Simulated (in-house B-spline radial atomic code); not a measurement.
**Bi in a hard spherical wall**

What does confinement do to Bi? The free system is solved first, then the same system inside hard walls.

The numbers are computed with in-house B-spline radial atomic code version 1 (non-relativistic PBE0, spin-polarised, spherical fractional occupations, point nucleus, basis-set limit), except any that are marked as measured or tabulated.

### Step 1. What is computed

```
element       : bismuth (Z = 83)
charge        : 0
electrons     : 83
configuration : [Xe] 4f14 5d10 6s2 6p3
Hamiltonian   : non-relativistic
nucleus       : point
```

The outer shells:

[Xe] 4f14 5d10 6s2 6p3
```
[Xe] core
4f [↑↓][↑↓][↑↓][↑↓][↑↓][↑↓][↑↓]
5d [↑↓][↑↓][↑↓][↑↓][↑↓]
6s [↑↓]
6p [↑ ][↑ ][↑ ]
```

Where spins are not typed, each open shell is filled with up spins first.

Settings of the run:

```ini
Z = 83
electrons = 83.0
configuration = [Xe] 4f14 5d10 6s2 6p3
hamiltonian = nr
method = pbe0
spin_polarised = True
```

The reference is known from an earlier run: -20099.644476 hartree in all. Up to eight levels, counted from the top:

```csv
orbital,occupation,energy (eV),<r> (bohr)
5s down,1,-131.57,0.9265
5p up,3,-94.559,0.9904
5p down,3,-94.382,0.9901
5d up,5,-33.451,1.215
5d down,5,-33.172,1.205
6s up,1,-13.618,2.489
6s down,1,-11.005,2.466
6p up,3,-6.346,3.056
```

### Step 2. Wall at 8.99 bohr

Changes to the settings of step 1:

```diff
@@ -6 +6,2 @@
 spin_polarised = True
+wall_radius = 8.99
```

The program writes no log. Results of the run, from its result record (rounded, main fields):

```text
{
  "status": "converged",
  "iterations": 10,
  "energy [hartree]": {"total": -20099.6433271, "kinetic": 20095.0574314, "nuclear": -47816.7079705, "coulomb": 7992.29271951, "exact_exchange": -91.5501889725, "xc": -278.735318516},
  "orbitals [hartree, bohr; first row names the columns]": [
    ["name", "occ", "eps", "<r>"],
    ["1s up", 1.0, -2983.1724, 0.018233],
    ["1s down", 1.0, -2983.1709, 0.018233],
    ["2s up", 1.0, -505.61317, 0.076627],
    ["2s down", 1.0, -505.61271, 0.076626],
    ["2p up", 3.0, -486.9796, 0.064722],
    ["2p down", 3.0, -486.97844, 0.064722],
    ["3s up", 1.0, -121.85459, 0.19246],
    ["3s down", 1.0, -121.85364, 0.19246],
    ["3p up", 3.0, -112.95963, 0.18312],
    ["3p down", 3.0, -112.95821, 0.18312],
    ["3d up", 5.0, -96.412334, 0.15954],
    ["3d down", 5.0, -96.41148, 0.15954],
    ["4s up", 1.0, -27.735882, 0.41928],
    ["4s down", 1.0, -27.733823, 0.41927],
    ["4p up", 3.0, -23.795244, 0.42165],
    ["4p down", 3.0, -23.792727, 0.42165],
    ["4d up", 5.0, -16.523645, 0.42492],
    ["4d down", 5.0, -16.521864, 0.4249],
    ["5s up", 1.0, -4.8380666, 0.92645],
    ["5s down", 1.0, -4.8321315, 0.92648],
    ["5p up", 3.0, -3.472193, 0.99038],
    ["5p down", 3.0, -3.4656597, 0.99012],
    ["4f up", 7.0, -6.6309161, 0.43146],
    ["4f down", 7.0, -6.6292088, 0.43142],
    ["5d up", 5.0, -1.2265508, 1.2152],
    ["5d down", 5.0, -1.2162556, 1.205],
    ["6s up", 1.0, -0.49845793, 2.4892],
    ["6s down", 1.0, -0.40206422, 2.4662],
    ["6p up", 3.0, -0.23119165, 3.0366]
  ],
  "sum_r [bohr^k]": {"-1": 576.1049, "1": 51.27537, "2": 78.18188},
  "pressure [GPa]": 0.0423238,
  "energy_minus_base [hartree]": 0.00114844932
}
```

It took 0.24 s on 1 thread, shared host.

energy_minus_base is the energy less that of the reference run. pressure is −dE/dV on the wall, from the slope of the orbitals there.

### Step 3. Wall at 4.64 bohr

Changes to the settings of step 2:

```diff
@@ -6,2 +6,2 @@
 spin_polarised = True
-wall_radius = 8.99
+wall_radius = 4.64
```

Results of the run:

```text
{
  "status": "converged",
  "iterations": 9,
  "energy [hartree]": {"total": -20099.343889, "kinetic": 20096.6048635, "nuclear": -47831.9164942, "coulomb": 8006.50471051, "exact_exchange": -91.6071421531, "xc": -278.929826669},
  "orbitals [hartree, bohr; first row names the columns]": [
    ["name", "occ", "eps", "<r>"],
    ["1s up", 1.0, -2982.991, 0.018233],
    ["1s down", 1.0, -2982.9887, 0.018233],
    ["2s up", 1.0, -505.43486, 0.076627],
    ["2s down", 1.0, -505.43416, 0.076627],
    ["2p up", 3.0, -486.80104, 0.064722],
    ["2p down", 3.0, -486.79937, 0.064722],
    ["3s up", 1.0, -121.67752, 0.19246],
    ["3s down", 1.0, -121.67613, 0.19246],
    ["3p up", 3.0, -112.78257, 0.18312],
    ["3p down", 3.0, -112.78052, 0.18312],
    ["3d up", 5.0, -96.23501, 0.15954],
    ["3d down", 5.0, -96.233766, 0.15954],
    ["4s up", 1.0, -27.560368, 0.41929],
    ["4s down", 1.0, -27.557367, 0.41928],
    ["4p up", 3.0, -23.619819, 0.42166],
    ["4p down", 3.0, -23.616185, 0.42166],
    ["4d up", 5.0, -16.347928, 0.42494],
    ["4d down", 5.0, -16.345341, 0.42491],
    ["5s up", 1.0, -4.6686121, 0.92675],
    ["5s down", 1.0, -4.6601161, 0.92685],
    ["5p up", 3.0, -3.3034225, 0.99128],
    ["5p down", 3.0, -3.2942275, 0.99097],
    ["4f up", 7.0, -6.4553468, 0.43152],
    ["4f down", 7.0, -6.4528698, 0.43147],
    ["5d up", 5.0, -1.0634894, 1.2246],
    ["5d down", 5.0, -1.0492858, 1.2106],
    ["6s up", 1.0, -0.37378595, 2.329],
    ["6s down", 1.0, -0.2548235, 2.3092],
    ["6p up", 3.0, -0.069198235, 2.5396]
  ],
  "sum_r [bohr^k]": {"-1": 576.2882, "1": 49.54886, "2": 65.89894},
  "pressure [GPa]": 44.03342,
  "energy_minus_base [hartree]": 0.300586591
}
```

It took 0.21 s on 1 thread, shared host.

### Step 4. Wall at 3.81 bohr

Changes to the settings of step 3:

```diff
@@ -6,2 +6,2 @@
 spin_polarised = True
-wall_radius = 4.64
+wall_radius = 3.81
```

Results of the run:

```text
{
  "status": "converged",
  "iterations": 9,
  "energy [hartree]": {"total": -20098.6910257, "kinetic": 20099.3144104, "nuclear": -47848.9661751, "coulomb": 8021.78948099, "exact_exchange": -91.6710399429, "xc": -279.157702144},
  "orbitals [hartree, bohr; first row names the columns]": [
    ["name", "occ", "eps", "<r>"],
    ["1s up", 1.0, -2982.7891, 0.018233],
    ["1s down", 1.0, -2982.7858, 0.018233],
    ["2s up", 1.0, -505.23836, 0.076627],
    ["2s down", 1.0, -505.23724, 0.076627],
    ["2p up", 3.0, -486.60402, 0.064723],
    ["2p down", 3.0, -486.60153, 0.064723],
    ["3s up", 1.0, -121.48365, 0.19246],
    ["3s down", 1.0, -121.48157, 0.19246],
    ["3p up", 3.0, -112.58861, 0.18312],
    ["3p down", 3.0, -112.5856, 0.18312],
    ["3d up", 5.0, -96.040523, 0.15954],
    ["3d down", 5.0, -96.038652, 0.15954],
    ["4s up", 1.0, -27.369746, 0.41931],
    ["4s down", 1.0, -27.365308, 0.41929],
    ["4p up", 3.0, -23.429237, 0.42168],
    ["4p down", 3.0, -23.423908, 0.42169],
    ["4d up", 5.0, -16.156953, 0.425],
    ["4d down", 5.0, -16.153098, 0.42495],
    ["5s up", 1.0, -4.4912657, 0.92757],
    ["5s down", 1.0, -4.4788107, 0.92775],
    ["5p up", 3.0, -3.1277482, 0.99326],
    ["5p down", 3.0, -3.1144242, 0.99289],
    ["4f up", 7.0, -6.2646621, 0.43165],
    ["4f down", 7.0, -6.260987, 0.43157],
    ["5d up", 5.0, -0.89749678, 1.232],
    ["5d down", 5.0, -0.87786229, 1.2155],
    ["6s up", 1.0, -0.1966611, 2.1355],
    ["6s down", 1.0, -0.059320582, 2.1206],
    ["6p up", 3.0, 0.16502226, 2.2501]
  ],
  "sum_r [bohr^k]": {"-1": 576.4936, "1": 48.37575, "2": 59.47935},
  "pressure [GPa]": 222.6615,
  "energy_minus_base [hartree]": 0.95344985
}
```

Wall time 0.22 s (1 thread, shared host).

### Step 5. Wall at 2.57 bohr

Changes to the settings of step 4:

```diff
@@ -6,2 +6,2 @@
 spin_polarised = True
-wall_radius = 3.81
+wall_radius = 2.57
```

Results of the run:

```text
{
  "status": "converged",
  "iterations": 9,
  "energy [hartree]": {"total": -20092.4567649, "kinetic": 20122.7364749, "nuclear": -47939.8491757, "coulomb": 8097.15312323, "exact_exchange": -92.0475723417, "xc": -280.449614971},
  "orbitals [hartree, bohr; first row names the columns]": [
    ["name", "occ", "eps", "<r>"],
    ["1s up", 1.0, -2981.7163, 0.018233],
    ["1s down", 1.0, -2981.7066, 0.018233],
    ["2s up", 1.0, -504.2039, 0.076629],
    ["2s down", 1.0, -504.19931, 0.076628],
    ["2p up", 3.0, -485.56436, 0.064724],
    ["2p down", 3.0, -485.55599, 0.064725],
    ["3s up", 1.0, -120.48365, 0.19247],
    ["3s down", 1.0, -120.4769, 0.19247],
    ["3p up", 3.0, -111.58678, 0.18313],
    ["3p down", 3.0, -111.57744, 0.18313],
    ["3d up", 5.0, -95.03239, 0.15956],
    ["3d down", 5.0, -95.025962, 0.15956],
    ["4s up", 1.0, -26.408899, 0.41954],
    ["4s down", 1.0, -26.394987, 0.4195],
    ["4p up", 3.0, -22.468807, 0.42198],
    ["4p down", 3.0, -22.452358, 0.42199],
    ["4d up", 5.0, -15.195271, 0.42555],
    ["4d down", 5.0, -15.1826, 0.42543],
    ["5s up", 1.0, -3.6935576, 0.93715],
    ["5s down", 1.0, -3.6561565, 0.93771],
    ["5p up", 3.0, -2.3504727, 1.0051],
    ["5p down", 3.0, -2.3114014, 1.005],
    ["4f up", 7.0, -5.3061407, 0.43329],
    ["4f down", 7.0, -5.2942773, 0.43303],
    ["5d up", 5.0, -0.14383269, 1.1927],
    ["5d down", 5.0, -0.10227873, 1.1817],
    ["6s up", 1.0, 1.0882386, 1.6145],
    ["6s down", 1.0, 1.2662766, 1.6088],
    ["6p up", 3.0, 1.7310603, 1.618]
  ],
  "sum_r [bohr^k]": {"-1": 577.5885, "1": 45.20164, "2": 46.3393},
  "pressure [GPa]": 4830.901,
  "energy_minus_base [hartree]": 7.18771068
}
```

It took 0.19 s on 1 thread, shared host.

### Step 6. Wall at 1.86 bohr

Changes to the settings of step 5:

```diff
@@ -6,2 +6,2 @@
 spin_polarised = True
-wall_radius = 2.57
+wall_radius = 1.86
```

Results of the run:

```text
{
  "status": "converged",
  "iterations": 9,
  "energy [hartree]": {"total": -20066.6774527, "kinetic": 20211.4488457, "nuclear": -48171.5204367, "coulomb": 8270.13945741, "exact_exchange": -93.0213810829, "xc": -283.723937914},
  "orbitals [hartree, bohr; first row names the columns]": [
    ["name", "occ", "eps", "<r>"],
    ["1s up", 1.0, -2978.9849, 0.018233],
    ["1s down", 1.0, -2978.9607, 0.018233],
    ["2s up", 1.0, -501.61102, 0.076637],
    ["2s down", 1.0, -501.59828, 0.076636],
    ["2p up", 3.0, -482.94732, 0.064732],
    ["2p down", 3.0, -482.92546, 0.064733],
    ["3s up", 1.0, -118.06332, 0.19254],
    ["3s down", 1.0, -118.04589, 0.19253],
    ["3p up", 3.0, -109.15618, 0.1832],
    ["3p down", 3.0, -109.13246, 0.18321],
    ["3d up", 5.0, -92.571653, 0.15965],
    ["3d down", 5.0, -92.554668, 0.15965],
    ["4s up", 1.0, -24.172966, 0.42068],
    ["4s down", 1.0, -24.13916, 0.4206],
    ["4p up", 3.0, -20.235119, 0.42341],
    ["4p down", 3.0, -20.195533, 0.42344],
    ["4d up", 5.0, -12.962794, 0.42804],
    ["4d down", 5.0, -12.931421, 0.42782],
    ["5s up", 1.0, -2.0373865, 0.92819],
    ["5s down", 1.0, -1.9699631, 0.92916],
    ["5p up", 3.0, -0.67950921, 0.96945],
    ["5p down", 3.0, -0.61035182, 0.97066],
    ["4f up", 7.0, -3.0900948, 0.44085],
    ["4f down", 7.0, -3.0612763, 0.44035],
    ["5d up", 5.0, 1.7091739, 1.0477],
    ["5d down", 5.0, 1.7679522, 1.0451],
    ["6s up", 1.0, 5.3184453, 1.1625],
    ["6s down", 1.0, 5.5370552, 1.1604],
    ["6p up", 3.0, 6.4222299, 1.1455]
  ],
  "sum_r [bohr^k]": {"-1": 580.3798, "1": 41.38933, "2": 35.23169},
  "pressure [GPa]": 54466.54,
  "energy_minus_base [hartree]": 32.9670229
}
```

It took 0.2 s on 1 thread, shared host.

### Step 7. Results against the radius

| radius (bohr) | energy above the free system (eV) | pressure (GPa) | highest level (eV) |
| --- | --- | --- | --- |
| 8.99 | 0.0313 | 0.0423 | -6.291 (6p up) |
| 4.64 | 8.179 | 44 | -1.883 (6p up) |
| 3.81 | 25.945 | 223 | 4.490 (6p up) |
| 2.57 | 195.59 | 4831 | 47.105 (6p up) |
| 1.86 | 897.08 | 54467 | 174.76 (6p up) |

What this shows: For [Xe] 4f14 5d10 6s2 6p3 the energy above the free reference is 0.0313 eV at 8.99 bohr and 897.08 eV at 1.86 bohr, where the electrons press on it with 54467 GPa. Its highest level passes zero between 4.64 and 3.81 bohr; in smaller spheres the level is positive, pushed up by confinement, and the wall keeps the electron in. A hard wall is a crude model of an atom's surroundings.
